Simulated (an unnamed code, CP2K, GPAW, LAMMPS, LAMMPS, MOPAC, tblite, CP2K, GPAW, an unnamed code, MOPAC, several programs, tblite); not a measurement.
**What cheap methods get right for SiGe**

Aim: run SiGe through methods of unlike cost and see what each gets.

Computed with LAMMPS, MOPAC, tblite, CP2K, GPAW, the unnamed code (versions at each run) (no spin polarisation, static lattice; gaps from single points on the cell relaxed beforehand with r²SCAN, unless a step's input says otherwise).

**1. Starting point**

The structure is hexagonal, space group P6_3mc (No. 186). Conventional cell: a = 3.906 Å, b = 3.906 Å, c = 6.448 Å, α = 90.00°, β = 90.00°, γ = 120.00°. Around Ge (site symmetry 3m) lie 4 Si at 2.40 to 2.41 Å. Si (site symmetry 3m) has 4 Ge at 2.40 to 2.41 Å as nearest neighbours.

Coordinates:

```xyz
4
Lattice="3.9064 0.0000 0.0000 -1.9532 3.3831 0.0000 0.0000 0.0000 6.4478" Properties=species:S:1:pos:R:3 pbc="T T T"
Ge    0.0000    2.2554    0.0026
Ge    1.9532    1.1277    3.2265
Si    0.0000    2.2554    2.4154
Si    1.9532    1.1277    5.6393
```

The structure type (wurtzite) is imposed and need not be the compound's stable one.

**2. SiCGe.tersoff (force field, LAMMPS 22 Jul 2025 update 4)**

A classical potential has no electrons, so it gives no gap; it was fitted to a limited set of data, and other properties can be far off.

data.lmp reads:

```
crystal

4 atoms
2 atom types

0.0 3.90643730 xlo xhi
0.0 3.38307394 ylo yhi
0.0 6.44781103 zlo zhi
-1.95321865 -0.00000000 0.00000000 xy xz yz

Masses

1 72.6300
2 28.0850

Atoms

1 1 -0.00000000 2.25538263 0.00256239
2 1 1.95321865 1.12769131 3.22646790
3 2 -0.00000000 2.25538263 2.41536675
4 2 1.95321865 1.12769131 5.63927226
```

in.lmp reads:

```
units metal
boundary p p p
atom_style atomic
read_data data.lmp
pair_style tersoff
pair_coeff * * SiCGe.tersoff Ge Si(D)
thermo_style custom step pe press pxx pyy pzz pyz pxz pxy vol fmax
thermo_modify format float %.8f
dump 1 all custom 1 dump.lmp id type x y z fx fy fz
dump_modify 1 sort id format float %.8f
run 0
```

Started as:

```bash
lmp -in in.lmp -log none -nocite
```

Standard output:

```text
using 1 OpenMP thread(s) per MPI task
Reading data file ...
  triclinic box = (0 0 0) to (3.9064373 3.3830739 6.447811) with tilt (-1.9532186 -0 0)
WARNING: Triclinic box skew is large. LAMMPS will run inefficiently. (src/src/domain.cpp:221)
  1 by 1 by 1 MPI processor grid
  reading atoms ...
  4 atoms
WARNING: No fixes with time integration, atoms won't move
Neighbor list info ...
  max neighbors/atom: 2000, page size: 100000
  master list distance cutoff = 5.1
  ghost atom cutoff = 5.1
  binsize = 2.55, bins = 3 2 3
  1 neighbor lists, perpetual/occasional/extra = 1 0 0
  (1) pair tersoff, perpetual
      attributes: full, newton on
      pair build: full/bin/atomonly
      stencil: full/bin/3d
      bin: standard
Setting up Verlet run ...
  Unit style    : metal
  Current step  : 0
  Time step     : 0.001
   Step         PotEng         Press           Pxx            Pyy            Pzz            Pyz            Pxz            Pxy           Volume          Fmax
         0  -16.92135783 -1198.35959686 4925.99326904 4925.99828338 -13447.07034300 -0.00000000 0.00000000 -0.00000000 85.21276325 0.06781291

56.5% CPU use with 1 MPI tasks x 1 OpenMP threads

Nlocal:              4 ave           4 max           4 min
Histogram: 1 0 0 0 0 0 0 0 0 0
Nghost:            156 ave         156 max         156 min
Histogram: 1 0 0 0 0 0 0 0 0 0
Neighs:              0 ave           0 max           0 min
Histogram: 1 0 0 0 0 0 0 0 0 0
FullNghs:          104 ave         104 max         104 min
Histogram: 1 0 0 0 0 0 0 0 0 0

Total # of neighbors = 104
Ave neighs/atom = 26
Neighbor list builds = 0
Dangerous builds = 0
```

Pressure -0.1 GPa.

**3. SiCGe.tersoff: relaxing cell and atoms**

data.lmp is that of step 2.

in.lmp reads:

```
units metal
boundary p p p
atom_style atomic
read_data data.lmp
pair_style tersoff
pair_coeff * * SiCGe.tersoff Ge Si(D)
thermo_style custom step pe press pxx pyy pzz pyz pxz pxy vol fmax
thermo_modify format float %.8f
dump 1 all custom 10 dump.lmp id type x y z fx fy fz
dump_modify 1 sort id format float %.8f
thermo 10
fix 1 all box/relax tri 0.0 vmax 0.001
min_style cg
minimize 0.0 1.0e-6 400 4000
minimize 0.0 1.0e-6 400 4000
unfix 1
undump 1
write_dump all custom end.lmp id type x y z modify sort id format float %.8f
run 0
```

Started as:

```bash
lmp -in in.lmp -log none -nocite
```

Standard output:

```text
using 1 OpenMP thread(s) per MPI task
Reading data file ...
  triclinic box = (0 0 0) to (3.9064373 3.3830739 6.447811) with tilt (-1.9532186 -0 0)
WARNING: Triclinic box skew is large. LAMMPS will run inefficiently. (src/src/domain.cpp:221)
  1 by 1 by 1 MPI processor grid
  reading atoms ...
  4 atoms
Neighbor list info ...
  max neighbors/atom: 2000, page size: 100000
  master list distance cutoff = 5.1
  ghost atom cutoff = 5.1
  binsize = 2.55, bins = 3 2 3
  1 neighbor lists, perpetual/occasional/extra = 1 0 0
  (1) pair tersoff, perpetual
      attributes: full, newton on
      pair build: full/bin/atomonly
      stencil: full/bin/3d
      bin: standard
Setting up cg style minimization ...
  Unit style    : metal
  Current step  : 0
WARNING: Energy due to 6 extra global DOFs will be included in minimizer energies
 (src/src/min.cpp:222)
   Step         PotEng         Press           Pxx            Pyy            Pzz            Pyz            Pxz            Pxy           Volume          Fmax
         0  -16.92135783 -1198.35959686 4925.99326904 4925.99828338 -13447.07034300 -0.00000000 0.00000000 -0.00000000 85.21276325 0.06781291
        10  -16.92455188 -23.71166300 -76.86486608 -76.60929383 82.33917090 0.00000000 0.00000029 -46.23135293 85.09053349 0.00067669
        20  -16.92455225 0.04177267 -0.18335298 -0.09918557 0.40785655 0.00000001 -0.00000016 -0.20768958 85.08819036 0.00000815
        25  -16.92455225 0.00041600 -0.00252037 0.00377187 -0.00000352 -0.00000000 0.00000003 0.00374475 85.08819444 0.00000022

30.8% CPU use with 1 MPI tasks x 1 OpenMP threads

Minimization stats:
  Stopping criterion = force tolerance
  Energy initial, next-to-last, final =
     -16.9213578335419  -16.9245522505761  -16.9245522505762
  Force two-norm initial, final = 0.81680606 4.9691184e-07
  Force max component initial, final = 0.71519088 2.2893569e-07
  Final line search alpha, max atom move = 1 2.2893569e-07
  Iterations, force evaluations = 25 43

Nlocal:              4 ave           4 max           4 min
Histogram: 1 0 0 0 0 0 0 0 0 0
Nghost:            156 ave         156 max         156 min
Histogram: 1 0 0 0 0 0 0 0 0 0
Neighs:              0 ave           0 max           0 min
Histogram: 1 0 0 0 0 0 0 0 0 0
FullNghs:          104 ave         104 max         104 min
Histogram: 1 0 0 0 0 0 0 0 0 0

Total # of neighbors = 104
Ave neighs/atom = 26
Neighbor list builds = 0
Dangerous builds = 0
Setting up cg style minimization ...
  Unit style    : metal
  Current step  : 25
WARNING: Energy due to 6 extra global DOFs will be included in minimizer energies
 (src/src/min.cpp:222)
   Step         PotEng         Press           Pxx            Pyy            Pzz            Pyz            Pxz            Pxy           Volume          Fmax
        25  -16.92455225 0.00041600 -0.00252037 0.00377187 -0.00000352 -0.00000000 0.00000003 0.00374475 85.08819444 0.00000022
        26  -16.92455225 -0.00061756 0.00088345 -0.00419143 0.00145529 -0.00000000 0.00000001 -0.00066497 85.08819454 0.00000013

100.8% CPU use with 1 MPI tasks x 1 OpenMP threads

Minimization stats:
  Stopping criterion = force tolerance
  Energy initial, next-to-last, final =
     -16.9245522505762  -16.9245522505762  -16.9245522505764
  Force two-norm initial, final = 4.9759572e-07 3.344824e-07
  Force max component initial, final = 2.2964171e-07 2.2259818e-07
  Final line search alpha, max atom move = 1 2.2259818e-07
  Iterations, force evaluations = 1 2

Nlocal:              4 ave           4 max           4 min
Histogram: 1 0 0 0 0 0 0 0 0 0
Nghost:            156 ave         156 max         156 min
Histogram: 1 0 0 0 0 0 0 0 0 0
Neighs:              0 ave           0 max           0 min
Histogram: 1 0 0 0 0 0 0 0 0 0
FullNghs:          104 ave         104 max         104 min
Histogram: 1 0 0 0 0 0 0 0 0 0

Total # of neighbors = 104
Ave neighs/atom = 26
Neighbor list builds = 0
Dangerous builds = 0
WARNING: No fixes with time integration, atoms won't move
Setting up Verlet run ...
  Unit style    : metal
  Current step  : 26
  Time step     : 0.001
   Step         PotEng         Press           Pxx            Pyy            Pzz            Pyz            Pxz            Pxy           Volume          Fmax
        26  -16.92455225 -0.00061756 0.00088345 -0.00419143 0.00145529 -0.00000000 0.00000001 -0.00066497 85.08819454 0.00000013

91.2% CPU use with 1 MPI tasks x 1 OpenMP threads

Nlocal:              4 ave           4 max           4 min
Histogram: 1 0 0 0 0 0 0 0 0 0
Nghost:            156 ave         156 max         156 min
Histogram: 1 0 0 0 0 0 0 0 0 0
Neighs:              0 ave           0 max           0 min
Histogram: 1 0 0 0 0 0 0 0 0 0
FullNghs:          104 ave         104 max         104 min
Histogram: 1 0 0 0 0 0 0 0 0 0

Total # of neighbors = 104
Ave neighs/atom = 26
Neighbor list builds = 0
Dangerous builds = 0
```

The volume goes from 21.30 to 21.27 Å³ an atom.

Further single points at scaled volumes (its own cell, shape and fractional coordinates held; logs not shown):

| volume (Å³/atom) | energy (meV/atom, from the lowest) |
| --- | --- |
| 20.00 | 23.0 |
| 20.63 | 5.4 |
| 21.27 | 0.0 |
| 21.91 | 4.9 |
| 22.55 | 18.6 |

A third-order Birch-Murnaghan fit gives V₀ = 21.27 Å³ an atom and B₀ = 86 GPa, with shape and fractional coordinates held.

**4. GFN1-xTB (tight binding, tblite 0.8.0)**

run.py reads:

```python
import json
from ase import Atoms
from ase.build import make_supercell
from ase.units import Bohr, GPa, Hartree
from tblite.interface import Calculator

atoms = Atoms(['Ge', 'Ge', 'Si', 'Si'],
              cell=[[3.906437, -0.0, -0.0], [-1.953219, 3.383074, 0.0], [-0.0, 0.0, 6.447811]],
              scaled_positions=[[0.333333, 0.666667, 0.000397], [0.666667, 0.333333, 0.500397], [0.333333, 0.666667, 0.374603], [0.666667, 0.333333, 0.874603]],
              pbc=True)
cluster = make_supercell(atoms, [[3, 0, 0], [0, 3, 0], [0, 0, 2]])
calc = Calculator('GFN1-xTB', cluster.numbers, cluster.positions / Bohr, lattice=cluster.cell[:] / Bohr, periodic=cluster.pbc)
calc.set('temperature', 0.02 / Hartree)
calc.set('max-iter', 150)
res = calc.singlepoint()
levels = res.get('orbital-energies') * Hartree
nv = round(res.get('orbital-occupations').sum() / 2)
cells = len(cluster) // len(atoms)
out = {'energy_per_cell': res.get('energy') * Hartree / cells, 'homo': levels[nv - 1], 'lumo': levels[nv],
       'stress': (-res.get('virial') * Hartree / cluster.get_volume() / GPa).tolist(), 'charges': res.get('charges')[:len(atoms)].tolist(), 'electrons': 2 * nv / cells}
json.dump(out, open('results.json', 'w'))
for key, value in out.items():
    print(key, value)
```

Started as:

```bash
python run.py
```

Standard output:

```text
------------------------------------------------------------
  cycle        total energy    energy error   density error
------------------------------------------------------------
      1     -117.8115481756  -1.1815499E+02   4.9294487E-01
      2     -96.72472735861   2.1086821E+01   8.0601992E-01
      3     -126.8112123516  -3.0086485E+01   2.3394467E-01
      4     -126.8532557496  -4.2043398E-02   5.4482807E-02
      5     -126.8569574450  -3.7016954E-03   9.8432087E-03
      6     -126.7768435401   8.0113905E-02   2.2679837E-02
      7     -126.8647010473  -8.7857507E-02   4.3591149E-03
      8     -126.8638284690   8.7257833E-04   4.0850310E-03
      9     -126.8649510758  -1.1226068E-03   1.1156702E-03
     10     -126.8649599775  -8.9016554E-06   8.0379136E-04
     11     -126.8649837689  -2.3791381E-05   3.1706797E-04
     12     -126.8649843856  -6.1672614E-07   2.6838061E-04
     13     -126.8649850595  -6.7387892E-07   1.9911221E-04
     14     -126.8649854604  -4.0090967E-07   1.0578403E-04
     15     -126.8649858405  -3.8013218E-07   1.1402295E-05
------------------------------------------------------------

energy_per_cell -191.78733903787176
homo -7.080868346950306
lumo -6.7354606796586
stress [[10.74282704614811, 0.00010245607646465906, 2.029497031664891e-07], [0.00010245607646493427, 10.742919268172814, -1.1723255540833346e-07], [2.0294970294406929e-07, -1.172325550887559e-07, 7.208667091566521]]
charges [-0.21630123892695485, -0.21652577415448207, 0.21651103374091485, 0.2165164768063521]
electrons 16.0
```

Gap 0.35 eV; pressure 9.6 GPa. The 72 atoms of the cluster fold only a few k-points onto the zone centre, so gap and energy may not be converged in the cluster's size.

Further single points at scaled volumes (the reference cell, shape and fractional coordinates held; logs not shown):

| volume (Å³/atom) | energy (meV/atom, from the lowest) |
| --- | --- |
| 18.75 | 357.9 |
| 20.02 | 167.5 |
| 21.30 | 58.5 |
| 22.58 | 8.4 |
| 23.86 | 0.0 |

A third-order Birch-Murnaghan fit gives V₀ = 23.51 Å³ an atom and B₀ = 76 GPa, with shape and fractional coordinates held.

**5. PBE/DZVP (small basis, CP2K 2026.2)**

A small atomic basis brings errors of its own in gap and pressure, and the grid adds noise to the pressure.

run.inp reads:

```
&GLOBAL
 PROJECT run
 RUN_TYPE ENERGY_FORCE
 PRINT_LEVEL LOW
&END GLOBAL
&FORCE_EVAL
 METHOD QS
 STRESS_TENSOR ANALYTICAL
 &DFT
  BASIS_SET_FILE_NAME BASIS_MOLOPT
  POTENTIAL_FILE_NAME GTH_POTENTIALS
  &QS
   EXTRAPOLATION USE_GUESS
  &END QS
  &MGRID
   CUTOFF 350
   REL_CUTOFF 50
  &END MGRID
  &XC
   &XC_FUNCTIONAL PBE
   &END XC_FUNCTIONAL
  &END XC
  &KPOINTS
   SCHEME MONKHORST-PACK 5 5 5
   SYMMETRY F
   FULL_GRID F
  &END KPOINTS
  &SCF
   ADDED_MOS 10
   EPS_SCF 1e-6
   MAX_SCF 80
   &DIAGONALIZATION
   &END DIAGONALIZATION
   &MIXING
    METHOD BROYDEN_MIXING
    ALPHA 0.3
   &END MIXING
   &SMEAR
    METHOD FERMI_DIRAC
    ELECTRONIC_TEMPERATURE [K] 232
   &END SMEAR
   &PRINT
    &ITERATION_INFO
    &END ITERATION_INFO
   &END PRINT
  &END SCF
  &PRINT
   &BAND_STRUCTURE
    FILE_NAME bands.bs
    ADDED_MOS 6
    &KPOINT_SET
     UNITS B_VECTOR
     SPECIAL_POINT 0.00000000 0.00000000 0.00000000
     NPOINTS 0
    &END KPOINT_SET
    &KPOINT_SET
     UNITS B_VECTOR
     SPECIAL_POINT 0.50000000 0.00000000 0.00000000
     NPOINTS 0
    &END KPOINT_SET
    &KPOINT_SET
     UNITS B_VECTOR
     SPECIAL_POINT 0.33333333 0.33333333 0.00000000
     NPOINTS 0
    &END KPOINT_SET
    &KPOINT_SET
     UNITS B_VECTOR
     SPECIAL_POINT 0.00000000 0.00000000 0.50000000
     NPOINTS 0
    &END KPOINT_SET
    &KPOINT_SET
     UNITS B_VECTOR
     SPECIAL_POINT 0.50000000 0.00000000 0.50000000
     NPOINTS 0
    &END KPOINT_SET
    &KPOINT_SET
     UNITS B_VECTOR
     SPECIAL_POINT 0.33333333 0.33333333 0.50000000
     NPOINTS 0
    &END KPOINT_SET
    &KPOINT_SET
     UNITS B_VECTOR
     SPECIAL_POINT 0.00000000 0.50000000 0.00000000
     NPOINTS 0
    &END KPOINT_SET
    &KPOINT_SET
     UNITS B_VECTOR
     SPECIAL_POINT 0.25000000 0.00000000 0.00000000
     NPOINTS 0
    &END KPOINT_SET
    &KPOINT_SET
     UNITS B_VECTOR
     SPECIAL_POINT 0.00000000 0.25000000 0.00000000
     NPOINTS 0
    &END KPOINT_SET
    &KPOINT_SET
     UNITS B_VECTOR
     SPECIAL_POINT 0.00000000 0.00000000 0.25000000
     NPOINTS 0
    &END KPOINT_SET
    &KPOINT_SET
     UNITS B_VECTOR
     SPECIAL_POINT 0.25000000 0.25000000 0.00000000
     NPOINTS 0
    &END KPOINT_SET
    &KPOINT_SET
     UNITS B_VECTOR
     SPECIAL_POINT 0.25000000 0.00000000 0.25000000
     NPOINTS 0
    &END KPOINT_SET
    &KPOINT_SET
     UNITS B_VECTOR
     SPECIAL_POINT 0.00000000 0.25000000 0.25000000
     NPOINTS 0
    &END KPOINT_SET
    &KPOINT_SET
     UNITS B_VECTOR
     SPECIAL_POINT 0.25000000 0.25000000 0.25000000
     NPOINTS 0
    &END KPOINT_SET
   &END BAND_STRUCTURE
  &END PRINT
 &END DFT
 &SUBSYS
  &CELL
   A 3.90643730 0.00000000 0.00000000
   B -1.95321865 3.38307394 0.00000000
   C -0.00000000 0.00000000 6.44781103
  &END CELL
  &COORD
   SCALED
   Ge 0.33333333 0.66666667 0.00039740
   Ge 0.66666667 0.33333333 0.50039740
   Si 0.33333333 0.66666667 0.37460260
   Si 0.66666667 0.33333333 0.87460260
  &END COORD
  &KIND Ge
   BASIS_SET DZVP-MOLOPT-SR-GTH
   POTENTIAL GTH-PBE
  &END KIND
  &KIND Si
   BASIS_SET DZVP-MOLOPT-SR-GTH
   POTENTIAL GTH-PBE
  &END KIND
 &END SUBSYS
 &PRINT
  &STRESS_TENSOR
  &END STRESS_TENSOR
  &FORCES
  &END FORCES
 &END PRINT
&END FORCE_EVAL
```

Started as:

```bash
cp2k.psmp -i run.inp
```

Standard output, shortened:

```text
[...]
 CP2K| version string:                                       CP2K version 2026.2
[...]
                             - Atoms:                                          4
[...]
                             - Spherical basis functions:                     52
[...]
 Number of electrons:                                                         16
[...]
     1 NoMix/Diag. 0.30E+00     0.90302697       -15.8708711984 -1.59E+01
[...]
    11 Broy./Diag. 0.30E+00     0.00000007       -15.7184791164 -3.06E-06
  *** SCF run converged in    11 steps ***
[...]
  Overlap energy of the core charge distribution:               0.00000000209154
  Self energy of the core charge distribution:                -37.23271325769705
  Core Hamiltonian energy:                                      8.33916987857624
  Hartree energy:                                              17.94026457083954
  Exchange-correlation energy:                                 -4.76520030659573
  Electronic entropic energy:                                  -0.00000000359701
  Fermi energy:                                                 0.19819248884207
  Total energy:                                               -15.71847911638245
  Total energy (extrapolated to T->0):                        -15.71847911458395
[...]
 ENERGY| Total FORCE_EVAL ( QS ) energy [hartree]            -15.718480105413271
 FORCES| Atomic forces [hartree/bohr]
 FORCES|   Atom     x               y               z               |f|
 FORCES|      1  9.62460289E-09 -8.12675640E-09 -9.95560868E-06   9.95561665E-06
 FORCES|      2 -9.62082251E-09  6.97461538E-09 -1.00329250E-05   1.00329321E-05
 FORCES|      3  7.66996807E-09 -2.42311555E-09  1.00556516E-05   1.00556549E-05
 FORCES|      4 -7.66863953E-09  3.57228819E-09  9.97226038E-06   9.97226397E-06
 FORCES| Sum     5.10891695E-12 -2.96838671E-12  3.93783292E-08
 FORCES| Total atomic force                                       3.93783296E-08
[...]
```

Wall time 5.5 s (2 threads of Arm Neoverse V2, shared host); peak memory 0.26 GiB.

Gap 0.46 eV; pressure 3.0 GPa.

Further single points at scaled volumes (the reference cell, shape and fractional coordinates held; logs not shown):

| volume (Å³/atom) | energy (meV/atom, from the lowest) |
| --- | --- |
| 18.75 | 157.2 |
| 20.02 | 52.3 |
| 21.30 | 5.1 |
| 22.58 | 0.0 |
| 23.86 | 25.4 |

A third-order Birch-Murnaghan fit gives V₀ = 22.12 Å³ an atom and B₀ = 74 GPa, with shape and fractional coordinates held.

[end of part 1 of 2]
